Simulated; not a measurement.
# RbH2: one candidate structure

Aim: relax RbH2 from this start, 2H molybdenite type (P6_3/mmc, No. 194), and see where it ends.

Method: DFT PBE, scalar-relativistic, plane waves, PAW.

## 1. The starting structure

It takes space group P6_3/mmc (No. 194, hexagonal). Conventional cell: a = 3.095 Å, b = 3.095 Å, c = 12.040 Å, α = 90.00°, β = 90.00°, γ = 120.00°. Rb (site symmetry -6m2) is surrounded by 6 H at 2.32 Å. H (site symmetry 3m) has 3 Rb at 2.32 Å as nearest neighbours.

Structure file:

```
CELL_PARAMETERS angstrom
3.09548 0.00000 0.00000
-1.54774 2.68076 0.00000
0.00000 0.00000 12.04013
ATOMIC_POSITIONS crystal
Rb 0.33333 0.66667 0.25000
Rb 0.66667 0.33333 0.75000
H 0.33333 0.66667 0.62750
H 0.66667 0.33333 0.12750
H 0.33333 0.66667 0.87250
H 0.66667 0.33333 0.37250
```

## 2. A first look at the start

File input.yaml:

```yaml
crystal:
  lattice:
    - [3.09547537, 0.0, 0.0]
    - [-1.547737685, 2.6807603072, 0.0]
    - [0.0, 0.0, 12.0401298295]
  atoms:
    - { symbol: Rb, position: [0.3333333333, 0.6666666667, 0.25] }
    - { symbol: Rb, position: [0.6666666667, 0.3333333333, 0.75] }
    - { symbol: H, position: [0.3333333333, 0.6666666667, 0.6275] }
    - { symbol: H, position: [0.6666666667, 0.3333333333, 0.1275] }
    - { symbol: H, position: [0.3333333333, 0.6666666667, 0.8725] }
    - { symbol: H, position: [0.6666666667, 0.3333333333, 0.3725] }
basis:
  ecutwfc: 420
kpoints:
  mp_grid: { grid: [6, 6, 2] }
hamiltonian:
  xc: pbe
scf:
  occupations: { method: gaussian, width: 0.1 }
  lower_state_search: "off"
output:
  forces: true
  stress: true
  eigenvalues: true
```

The run is started by

```sh
dft run input.yaml --threads 1 --pin off --max-ram 2560MiB --backend cpu --events-out ev --progress --plain --runs-dir out
```

What it wrote (excerpt; [...] marks lines left out):

```text
Warning: RAYON_NUM_THREADS=1 ignored (pool sized by the plan → 1); use --threads N
[...]
Pseudopotentials: kind: paw
Pseudopotential: Rb, paw, valence charge 9, recommended cutoff 420 eV (normal), Rb.paw
Pseudopotential: H, paw, valence charge 1, recommended cutoff 420 eV (normal), H.paw
Functional definition: PBE
[...]
Crystal: 6 atoms, lattice volume = 99.912 Å³
Basis set: ecut = 420 eV, 1937 PW (Γ), exchange–correlation on 48×48×162 points (8 copies of the dense FFT grid, shifted against one another)
Bands: 17, of which v1, the nominal top of the filled ones, is band 11 counted from 1 (10 counted from 0)
Symmetry: 24 space group operations
Space group: P63/mmc (ITA 194), of the structure as read, at distance tolerance 4.6e-5 Å
[...]
--- Forces (eV/Å), atoms counted from 1 ---
  atom   1  Rb     0.00000000     0.00000000     0.00000000
  atom   2  Rb    -0.00000000    -0.00000000    -0.00000000
  atom   3  H     -0.00000000     0.00000000    -0.68686740
  atom   4  H     -0.00000000    -0.00000000    -0.68686740
  atom   5  H      0.00000000     0.00000000     0.68686740
  atom   6  H     -0.00000000    -0.00000000     0.68686740
[...]
--- Stress (GPa, compression-positive) ---
       15.534154       0.000000       0.000000
        0.000000      15.534154      -0.000000
        0.000000      -0.000000       5.485440
  P = ⅓ Tr σ = 12.1846 GPa (121.846 kbar)
--- Band table (eV; the first three rows and the last of 14) ---
  k-point 0: bands = ["-24.5332", "-24.5331", "-8.8643", "-8.8428", "-6.6162", "-6.6162", "-6.6162", "-6.6162", "-0.3127", "0.2746", "1.8561", "2.8245", "6.2807", "7.0762", "10.2995", "10.2995", "10.3008"]
[...]
```

Wall time 2.6 s (1 thread of Intel Xeon Platinum 8259CL at 2.50GHz (Skylake/Cascade Lake), shared host); peak memory 0.38 GiB.

Read-out: pressure 12.2 GPa, largest force 0.69 eV/Å, gap on this mesh none (metal). Stress or forces are large, so a loose relaxation on a coarse mesh comes first.

## 3. A loose first relaxation

input.yaml, as its differences from that of step 2:

```diff
@@ -25 +25,6 @@
   eigenvalues: true
+relax:
+  adjacent_minimum: "off"
+  f_tol: 0.04
+  max_steps: 70
+  cell: { stress_tol: 0.4 }
```

The run is started by

```sh
dft run input.yaml --threads 1 --pin off --max-ram 2560MiB --backend cpu --events-out ev --progress --plain --runs-dir out
```

What it wrote:

```text
Warning: RAYON_NUM_THREADS=1 ignored (pool sized by the plan → 1); use --threads N
Engine: dft, x86_64-unknown-linux-gnu
[... 4 set-up lines as earlier in the session ...]
  parameter kappa = 0.804
  parameter beta = 0.06672455060314922
  exchange = pbe_x(kappa = kappa, mu = beta*pi^2/3)
  correlation = pbe_c(beta = beta)
Crystal: 6 atoms, lattice volume = 99.912 Å³
Basis set: ecut = 420 eV, 1937 PW (Γ), exchange–correlation on 48×48×162 points (8 copies of the dense FFT grid, shifted against one another)
Bands: 17, of which v1, the nominal top of the filled ones, is band 11 counted from 1 (10 counted from 0)
[... 2 set-up lines as earlier in the session ...]
k-points: 14 of 72
Non-local potential: Rb, projectors of the file, l = 0: 3, l = 1: 2, l = 2: 2
Non-local potential: H, projectors of the file, l = 0: 2, l = 1: 1
PAW form: soft (Blöchl's): semilocal exchange-correlation on the pseudo side does not see the compensation charge
PAW one-centre angular grid: Rb, 110 points (default); XC on 64 Gauss nodes
PAW one-centre angular grid: H, 110 points (default); XC on 64 Gauss nodes
Initial density: superposition of atomic densities (neutral atoms: chi_scale 0, normalization atom), corrected by the library's trained network
Initial wavefunctions: pseudopotential atomic-orbital guess
Functional: x = pbe(κ = 0.804, μ = 0.2195149727645171), c = pbe(β = 0.06672455060314922)
SCF iter   1: F=—  HF=-6590.139982 eV  |F-HF|=—  |Δ(HF+E_count)|=         —  Δρ=4.92e-3  dr2=2.60e-2  ethr=1.77e-3  ⟨swp⟩=8.8  Hψ=1634  notcnv=0  defer=4
preconditioner: auto → LDOS  [metal: Δε(μ)=0.036 eV  Ē_g=12.611 eV  σ=0.100 eV  W_gap=0.20  n_scr=8 (ndim 8)  ℏωp=15.8 eV  f_vac=0.101  D(μ)=3.07/eV (n_scr^D=14)  β→1.0]
SCF iter   2: F=—  HF=-6590.142957 eV  |F-HF|=—  |Δ(HF+E_count)|=   2.97e-3  Δρ=2.29e-3  dr2=5.39e-3  ethr=1.18e-4  ⟨swp⟩=2.1  Hψ=463  notcnv=0  defer=17
SCF iter   3: F=—  HF=-6590.142504 eV  |F-HF|=—  |Δ(HF+E_count)|=   4.53e-4  Δρ=1.03e-3  dr2=1.18e-3  ethr=2.45e-5  ⟨swp⟩=2.0  Hψ=254  notcnv=0  defer=17
SCF iter   4: F=—  HF=-6590.142222 eV  |F-HF|=—  |Δ(HF+E_count)|=   2.81e-4  Δρ=2.53e-4  dr2=8.06e-5  ethr=5.36e-6  ⟨swp⟩=2.0  Hψ=263  notcnv=0  defer=17
SCF iter   5: F=—  HF=-6590.142224 eV  |F-HF|=—  |Δ(HF+E_count)|=   2.15e-6  Δρ=4.83e-5  dr2=6.80e-6  ethr=3.66e-7  ⟨swp⟩=2.2  Hψ=282  notcnv=0  defer=17
SCF iter   6: F=—  HF=-6590.142223 eV  |F-HF|=—  |Δ(HF+E_count)|=   1.51e-6  Δρ=9.82e-6  dr2=1.39e-7  ethr=3.09e-8  ⟨swp⟩=2.4  Hψ=350  notcnv=0  defer=17
SCF iter   7: F=-6590.142223 eV  HF=-6590.142223 eV  |F-HF|=4.52e-9  |Δ(HF+E_count)|=   6.68e-8  Δρ=2.07e-6  dr2=3.28e-9  ethr=4.55e-10  ⟨swp⟩=10.9  Hψ=1447  notcnv=0
SCF 1 converged in 7 iterations: F = -6590.142223 eV  dr2 = 3.28e-9
relax step   1: F+E_penalty+E_count = -6590.14222292 eV  Δ(F+E_penalty+E_count) = +0.000e0 eV  max|allowed force component| = 6.869e-1 eV/Å  Δτ_max = 0.0000 Å  P = +12.185 GPa  Ω = 99.912 Å³  (7 SCF iters, dr2 threshold 1.00e-7 eV, accepted)
[... from here on, the SCF cycles and remarks between the steps are left out ...]
relax step   2: F+E_penalty+E_count = -6591.09678318 eV  Δ(F+E_penalty+E_count) = -9.546e-1 eV  max|allowed force component| = 3.790e-1 eV/Å  Δτ_max = 0.0674 Å  P = +7.299 GPa  Ω = 111.382 Å³  energy of the carried Pulay correction = -5.132e-3 eV  (7 SCF iters, dr2 threshold 6.00e-7 eV, accepted)
relax step   3: F+E_penalty+E_count = -6591.68066132 eV  Δ(F+E_penalty+E_count) = -5.839e-1 eV  max|allowed force component| = 2.095e-1 eV/Å  Δτ_max = 0.0442 Å  P = +4.400 GPa  Ω = 122.474 Å³  energy of the carried Pulay correction = -9.595e-3 eV  (7 SCF iters, dr2 threshold 6.00e-7 eV, accepted)
relax step   4: F+E_penalty+E_count = -6592.10674870 eV  Δ(F+E_penalty+E_count) = -4.261e-1 eV  max|allowed force component| = 1.398e-1 eV/Å  Δτ_max = 0.0366 Å  P = +2.700 GPa  Ω = 132.175 Å³  energy of the carried Pulay correction = -1.315e-2 eV  (7 SCF iters, dr2 threshold 6.00e-7 eV, accepted)
relax step   5: F+E_penalty+E_count = -6592.54755566 eV  Δ(F+E_penalty+E_count) = -4.408e-1 eV  max|allowed force component| = 1.160e-1 eV/Å  Δτ_max = 0.0824 Å  P = +1.615 GPa  Ω = 136.794 Å³  energy of the carried Pulay correction = -1.475e-2 eV  (7 SCF iters, dr2 threshold 6.00e-7 eV, accepted)
relax step   6: F+E_penalty+E_count = -6592.92606389 eV  Δ(F+E_penalty+E_count) = -3.785e-1 eV  max|allowed force component| = 1.349e-1 eV/Å  Δτ_max = 0.0482 Å  P = +1.122 GPa  Ω = 138.428 Å³  energy of the carried Pulay correction = -1.530e-2 eV  (7 SCF iters, dr2 threshold 6.00e-7 eV, accepted)
relax step   7: F+E_penalty+E_count = -6593.27554974 eV  Δ(F+E_penalty+E_count) = -3.495e-1 eV  max|allowed force component| = 1.540e-1 eV/Å  Δτ_max = 0.0453 Å  P = +0.779 GPa  Ω = 137.741 Å³  energy of the carried Pulay correction = -1.507e-2 eV  (6 SCF iters, dr2 threshold 6.00e-7 eV, accepted)
relax step   8: F+E_penalty+E_count = -6593.58065770 eV  Δ(F+E_penalty+E_count) = -3.051e-1 eV  max|allowed force component| = 1.680e-1 eV/Å  Δτ_max = 0.0431 Å  P = +0.622 GPa  Ω = 135.020 Å³  energy of the carried Pulay correction = -1.414e-2 eV  (6 SCF iters, dr2 threshold 6.00e-7 eV, accepted)
relax step   9: F+E_penalty+E_count = -6593.85384700 eV  Δ(F+E_penalty+E_count) = -2.732e-1 eV  max|allowed force component| = 1.550e-1 eV/Å  Δτ_max = 0.0677 Å  P = +0.577 GPa  Ω = 131.336 Å³  energy of the carried Pulay correction = -1.286e-2 eV  (6 SCF iters, dr2 threshold 6.00e-7 eV, accepted)
relax step  10: F+E_penalty+E_count = -6594.04577996 eV  Δ(F+E_penalty+E_count) = -1.919e-1 eV  max|allowed force component| = 4.511e-2 eV/Å  Δτ_max = 0.0649 Å  P = +0.666 GPa  Ω = 129.003 Å³  energy of the carried Pulay correction = -1.202e-2 eV  (5 SCF iters, dr2 threshold 6.00e-7 eV, accepted)
relax step  11: F+E_penalty+E_count = -6594.08598395 eV  Δ(F+E_penalty+E_count) = -4.020e-2 eV  max|allowed force component| = 1.448e-1 eV/Å  Δτ_max = 0.0077 Å  P = +0.936 GPa  Ω = 127.874 Å³  energy of the carried Pulay correction = -1.161e-2 eV  (5 SCF iters, dr2 threshold 6.00e-7 eV, accepted)
relax step  12: F+E_penalty+E_count = -6594.20095195 eV  Δ(F+E_penalty+E_count) = -1.150e-1 eV  max|allowed force component| = 3.789e-1 eV/Å  Δτ_max = 0.1724 Å  P = +0.967 GPa  Ω = 126.938 Å³  energy of the carried Pulay correction = -1.127e-2 eV  (6 SCF iters, dr2 threshold 6.00e-7 eV, accepted)
relax step  13: F+E_penalty+E_count = -6594.48648788 eV  Δ(F+E_penalty+E_count) = -2.855e-1 eV  max|allowed force component| = 5.751e-1 eV/Å  Δτ_max = 0.1951 Å  P = -0.070 GPa  Ω = 130.044 Å³  energy of the carried Pulay correction = -1.240e-2 eV  (6 SCF iters, dr2 threshold 6.00e-7 eV, accepted)
relax step  14: F+E_penalty+E_count = -6594.91533336 eV  Δ(F+E_penalty+E_count) = -4.288e-1 eV  max|allowed force component| = 7.954e-1 eV/Å  Δτ_max = 0.1942 Å  P = -0.579 GPa  Ω = 125.909 Å³  energy of the carried Pulay correction = -1.089e-2 eV  (6 SCF iters, dr2 threshold 6.00e-7 eV, accepted)
relax step  15: F+E_penalty+E_count = -6595.46753304 eV  Δ(F+E_penalty+E_count) = -5.522e-1 eV  max|allowed force component| = 1.044e0 eV/Å  Δτ_max = 0.1914 Å  P = -0.399 GPa  Ω = 118.215 Å³  energy of the carried Pulay correction = -7.934e-3 eV  (5 SCF iters, dr2 threshold 6.00e-7 eV, accepted)
relax step  16: F+E_penalty+E_count = -6595.90382180 eV  Δ(F+E_penalty+E_count) = -4.363e-1 eV  max|allowed force component| = 1.065e0 eV/Å  Δτ_max = 0.1981 Å  P = +1.003 GPa  Ω = 112.782 Å³  energy of the carried Pulay correction = -5.721e-3 eV  (6 SCF iters, dr2 threshold 6.00e-7 eV, accepted)
relax step  17: F+E_penalty+E_count = -6596.29210307 eV  Δ(F+E_penalty+E_count) = -3.883e-1 eV  max|allowed force component| = 1.639e-1 eV/Å  Δτ_max = 0.1966 Å  P = +1.614 GPa  Ω = 116.560 Å³  energy of the carried Pulay correction = -7.272e-3 eV  (6 SCF iters, dr2 threshold 6.00e-7 eV, accepted)
relax step  18: F+E_penalty+E_count = -6596.44624670 eV  Δ(F+E_penalty+E_count) = -1.541e-1 eV  max|allowed force component| = 2.271e-1 eV/Å  Δτ_max = 0.0757 Å  P = +0.737 GPa  Ω = 127.126 Å³  energy of the carried Pulay correction = -1.134e-2 eV  (6 SCF iters, dr2 threshold 6.00e-7 eV, accepted)
relax step  19: F+E_penalty+E_count = -6596.42504000 eV  Δ(F+E_penalty+E_count) = +2.121e-2 eV  max|allowed force component| = 1.295e0 eV/Å  Δτ_max = 0.1232 Å  P = +1.396 GPa  Ω = 137.585 Å³  energy of the carried Pulay correction = -1.501e-2 eV  (7 SCF iters, dr2 threshold 6.00e-7 eV, rejected (line search))
relax step  20: F+E_penalty+E_count = -6596.47536775 eV  Δ(F+E_penalty+E_count) = -2.912e-2 eV  max|allowed force component| = 2.277e-1 eV/Å  Δτ_max = 0.0231 Å  P = +0.488 GPa  Ω = 131.488 Å³  energy of the carried Pulay correction = -1.291e-2 eV  (9 SCF iters, accepted)
relax step  21: F+E_penalty+E_count = -6596.51353893 eV  Δ(F+E_penalty+E_count) = -3.817e-2 eV  max|allowed force component| = 9.776e-2 eV/Å  Δτ_max = 0.0436 Å  P = +0.401 GPa  Ω = 137.840 Å³  energy of the carried Pulay correction = -1.510e-2 eV  (6 SCF iters, dr2 threshold 6.00e-7 eV, accepted)
relax step  22: F+E_penalty+E_count = -6596.57028152 eV  Δ(F+E_penalty+E_count) = -5.674e-2 eV  max|allowed force component| = 2.221e-1 eV/Å  Δτ_max = 0.0490 Å  P = +0.348 GPa  Ω = 146.546 Å³  energy of the carried Pulay correction = -1.792e-2 eV  (6 SCF iters, dr2 threshold 6.00e-7 eV, accepted)
relax step  23: F+E_penalty+E_count = -6596.61564551 eV  Δ(F+E_penalty+E_count) = -4.536e-2 eV  max|allowed force component| = 7.172e-1 eV/Å  Δτ_max = 0.0815 Å  P = +0.582 GPa  Ω = 158.661 Å³  energy of the carried Pulay correction = -2.154e-2 eV  (7 SCF iters, dr2 threshold 6.00e-7 eV, accepted)
relax step  24: F+E_penalty+E_count = -6596.65204848 eV  Δ(F+E_penalty+E_count) = -3.640e-2 eV  max|allowed force component| = 4.752e-2 eV/Å  Δτ_max = 0.0205 Å  P = -0.051 GPa  Ω = 169.749 Å³  energy of the carried Pulay correction = -2.458e-2 eV  (6 SCF iters, dr2 threshold 6.00e-7 eV, accepted)
relax step  25: F+E_penalty+E_count = -6596.65350237 eV  Δ(F+E_penalty+E_count) = -1.454e-3 eV  max|allowed force component| = 1.026e-2 eV/Å  Δτ_max = 0.0073 Å  P = -0.015 GPa  Ω = 167.771 Å³  energy of the carried Pulay correction = -2.406e-2 eV  (5 SCF iters, dr2 threshold 1.41e-7 eV, accepted)
relax step  26: F+E_penalty+E_count = -6597.18332141 eV  Δ(F+E_penalty+E_count) = -5.298e-1 eV  max|allowed force component| = 3.644e-1 eV/Å  Δτ_max = 0.0000 Å  P = +1.495 GPa  Ω = 167.771 Å³  stress off target by 2.49e0 GPa  SCF on the basis re-selected at this cell (its energy is not comparable with the rows above)  (7 SCF iters)
relax step  27: F+E_penalty+E_count = -6597.32497055 eV  Δ(F+E_penalty+E_count) = -1.416e-1 eV  max|allowed force component| = 3.703e-1 eV/Å  Δτ_max = 0.0012 Å  P = +0.932 GPa  Ω = 178.642 Å³  energy of the carried Pulay correction = -3.878e-3 eV  (6 SCF iters, dr2 threshold 6.00e-7 eV, accepted)
relax step  28: F+E_penalty+E_count = -6597.41834273 eV  Δ(F+E_penalty+E_count) = -9.337e-2 eV  max|allowed force component| = 1.756e-1 eV/Å  Δτ_max = 0.0114 Å  P = +0.591 GPa  Ω = 191.778 Å³  energy of the carried Pulay correction = -1.017e-2 eV  (5 SCF iters, dr2 threshold 6.00e-7 eV, accepted)
relax step  29: F+E_penalty+E_count = -6597.46746984 eV  Δ(F+E_penalty+E_count) = -4.913e-2 eV  max|allowed force component| = 1.189e-1 eV/Å  Δτ_max = 0.0037 Å  P = +0.308 GPa  Ω = 204.262 Å³  energy of the carried Pulay correction = -1.773e-2 eV  (6 SCF iters, dr2 threshold 6.00e-7 eV, accepted)
relax step  30: F+E_penalty+E_count = -6597.48671057 eV  Δ(F+E_penalty+E_count) = -1.924e-2 eV  max|allowed force component| = 4.702e-2 eV/Å  Δτ_max = 0.0035 Å  P = +0.098 GPa  Ω = 216.986 Å³  energy of the carried Pulay correction = -2.535e-2 eV  (5 SCF iters, dr2 threshold 6.00e-7 eV, accepted)
relax step  31: F+E_penalty+E_count = -6597.48776325 eV  Δ(F+E_penalty+E_count) = -1.053e-3 eV  max|allowed force component| = 6.761e-3 eV/Å  Δτ_max = 0.0008 Å  P = +0.032 GPa  Ω = 222.812 Å³  energy of the carried Pulay correction = -2.856e-2 eV  (5 SCF iters, dr2 threshold 1.38e-7 eV, accepted)
relax step  32: F+E_penalty+E_count = -6597.52528659 eV  Δ(F+E_penalty+E_count) = -3.752e-2 eV  max|allowed force component| = 1.789e-2 eV/Å  Δτ_max = 0.0000 Å  P = +0.079 GPa  Ω = 222.812 Å³  stress off target by 1.36e-1 GPa  SCF on the basis re-selected at this cell (its energy is not comparable with the rows above)  (5 SCF iters)
basis re-selected at this cell: Δ(F+E_penalty+E_count) = -3.752e-2 eV, ΔP = +0.047 GPa vs the last step (what re-selecting the basis moved, of the pressure what is left beyond the Pulay correction that the steps carried, after the strain that the cell walked since its last selection, with what the two solves' SCF thresholds leave and, on support functions, any second-order correction that the steps lacked; it is no measure of the basis error at this ecutwfc). The dense FFT grid was sized anew with the basis: this SCF ran on 36×36×64 points, the steps before it on 32×32×60, so part of this shift can come from that change (see relax.cell in the input reference). This SCF's stress stands 1.36e-1 GPa from its target on what of the cell is left free (relax.cell.stress_tol is 4.00e-1 GPa) and its largest allowed force component is 1.79e-2 eV/Å (relax.f_tol is 4.00e-2 eV/Å): within both
SCF converged after 5 iterations
Free energy (F): -6597.525287 eV
Harris-Foulkes:  -6597.525287 eV  (|F-HF|=4.51e-10)
Internal energy: -6597.502300 eV  (E = F + TS)
E sigma→0 (E₀):  -6597.513794 eV
Entropy (-TS):   -0.022986 eV (-3.831 meV/atom)
Fermi energy:    1.570077 eV
--- Per-component energies (eV) ---
  E_band       = -275.176849
  E_kinetic    = 436.509536
  E_local      = -1545.797435  (includes V_loc(G=0)·N_el)
  E_nonlocal   = 353.016268
  E_hartree    = 436.891215
  E_xc         = -294.114316
  E_vxc        = -316.098897  (∫ρ·V_xc dr)
  E_paw        = -5238.150971  (= ΣΔE_a)
  E_vpaw       = -76.583636  (= ΣTr[D̂ρ^β])
  E_aug_tail   = -0.004989  (compensation charges beyond the density's cutoff)
  E_ewald      = -745.851608
  E_smearing   = -0.022986  (= −TS)
  E_closure    = 0.000000  (closes the sum)
  Σ components = -6597.525287   (vs F -6597.525287, Δ=0.00e0)
--- Forces (eV/Å), atoms counted from 1 ---
  atom   1  Rb    -0.00000000    -0.00000000     0.00000000
  atom   2  Rb     0.00000000     0.00000000    -0.00000000
  atom   3  H     -0.00000000    -0.00000000     0.01789323
  atom   4  H     -0.00000000    -0.00000000     0.01789323
  atom   5  H      0.00000000     0.00000000    -0.01789323
  atom   6  H      0.00000000     0.00000000    -0.01789323
  max |Σ_I F_I| component: 4.62e-18 eV/Å
--- Stress (GPa, compression-positive) ---
        0.136057      -0.000000      -0.000000
       -0.000000       0.136057       0.000000
       -0.000000       0.000000      -0.034786
  P = ⅓ Tr σ = 0.0791 GPa (0.791 kbar)
--- Band table (eV; the first three rows and the last of 14) ---
  k-point 0: bands = ["-27.4969", "-27.4958", "-11.5834", "-11.5834", "-11.5778", "-11.5778", "-11.5678", "-11.5248", "-7.3067", "-7.2553", "0.9376", "1.3063", "3.3668", "4.3396", "4.3396", "4.4931", "4.5156"]
  k-point 1: bands = ["-27.4964", "-27.4964", "-11.5806", "-11.5806", "-11.5806", "-11.5806", "-11.5466", "-11.5466", "-7.2790", "-7.2790", "1.0522", "1.0522", "3.7431", "3.7431", "4.3608", "4.3608", "4.3608"]
  k-point 2: bands = ["-27.4965", "-27.4955", "-11.6034", "-11.5982", "-11.5865", "-11.5800", "-11.5638", "-11.5259", "-7.2669", "-7.2224", "1.0243", "1.4141", "3.0842", "3.9452", "3.9802", "4.4401", "4.7868"]
  k-point 13: bands = ["-27.4949", "-27.4949", "-11.6544", "-11.6544", "-11.6095", "-11.6095", "-11.5381", "-11.5381", "-7.1205", "-7.1205", "2.0048", "2.0048", "2.4177", "2.4177", "4.4178", "4.4178", "4.4355"]
--- Relaxed structure (30 steps of the walk, 29 accepted, 2 SCFs on fresh bases) ---
  F+E_penalty+E_count = -6597.52528659 eV   max|allowed force component| = 1.789e-2 eV/Å   (the final SCF, on the basis selected at the relaxed cell)
  cell:  # Å, volume = 222.8116 Å³
    - [5.3412968458164825, 4.603893146777642e-34, -3.854342088171037e-34]
    - [-2.6706484229082412, 4.625698757630767, -7.90126132542998e-34]
    - [-1.8323323547433754e-33, -4.664118721164956e-33, 9.018071165111646]
  atoms:
    - { symbol: Rb, position: [0.3333333333333334, 0.6666666666666669, 0.25] }
    - { symbol: Rb, position: [0.6666666666666667, 0.3333333333333334, 0.7500000000000001] }
    - { symbol: H, position: [0.3333333333333334, 0.6666666666666669, 0.7074471953239526] }
    - { symbol: H, position: [0.6666666666666667, 0.3333333333333334, 0.20744719532395242] }
    - { symbol: H, position: [0.3333333333333334, 0.6666666666666669, 0.7925528046760475] }
    - { symbol: H, position: [0.6666666666666667, 0.3333333333333334, 0.29255280467604766] }
```

Run time: 88 s. Hardware: 1 thread of Intel Xeon Platinum 8259CL at 2.50GHz (Skylake/Cascade Lake), shared host; peak memory 0.45 GiB.

The steps of the relaxation:

```csv
step,E - E(step 1) (eV/cell),largest force component (eV/Å),pressure (GPa),volume (Å³)
1,0.0000,0.6869,12.18,99.91
2,-0.9546,0.3790,7.30,111.38
3,-1.5384,0.2095,4.40,122.47
4,-1.9645,0.1398,2.70,132.18
5,-2.4053,0.1160,1.61,136.79
6,-2.7838,0.1349,1.12,138.43
7,-3.1333,0.1540,0.78,137.74
8,-3.4384,0.1680,0.62,135.02
9,-3.7116,0.1550,0.58,131.34
10,-3.9036,0.0451,0.67,129.00
11,-3.9438,0.1448,0.94,127.87
12,-4.0587,0.3789,0.97,126.94
13,-4.3443,0.5751,-0.07,130.04
14,-4.7731,0.7954,-0.58,125.91
15,-5.3253,1.0438,-0.40,118.21
16,-5.7616,1.0647,1.00,112.78
17,-6.1499,0.1639,1.61,116.56
18,-6.3040,0.2271,0.74,127.13
19,-6.2828,1.2954,1.40,137.58
20,-6.3331,0.2277,0.49,131.49
21,-6.3713,0.0978,0.40,137.84
22,-6.4281,0.2221,0.35,146.55
23,-6.4734,0.7172,0.58,158.66
24,-6.5098,0.0475,-0.05,169.75
25,-6.5113,0.0103,-0.01,167.77
26,-7.0411,0.3644,1.49,167.77
27,-7.1827,0.3703,0.93,178.64
28,-7.2761,0.1756,0.59,191.78
29,-7.3252,0.1189,0.31,204.26
30,-7.3445,0.0470,0.10,216.99
31,-7.3455,0.0068,0.03,222.81
32,-7.3831,0.0179,0.08,222.81
```

Step 1 is the start. Steps 26, 32 each repeat the geometry before them on a plane-wave basis chosen anew, so the energy can jump there without any move. Step 19 was tried and not accepted.

|  | before | after | change |
| --- | --- | --- | --- |
| a (Å) | 3.095 | 5.341 | +72.6 % |
| b (Å) | 3.095 | 5.341 | +72.6 % |
| c (Å) | 12.040 | 9.018 | -25.1 % |
| volume (Å³/atom) | 16.65 | 37.14 | +123.0 % |
| shortest distance (Å) | 2.317 | 0.767 | -66.9 % |
| space group (0.01 Å) | P6_3/mmc | P6_3/mmc | same |

Forces and stress were held to the start's 24 operations: a distortion of lower symmetry was not tested.

(Part 1 of 3 ends here.)
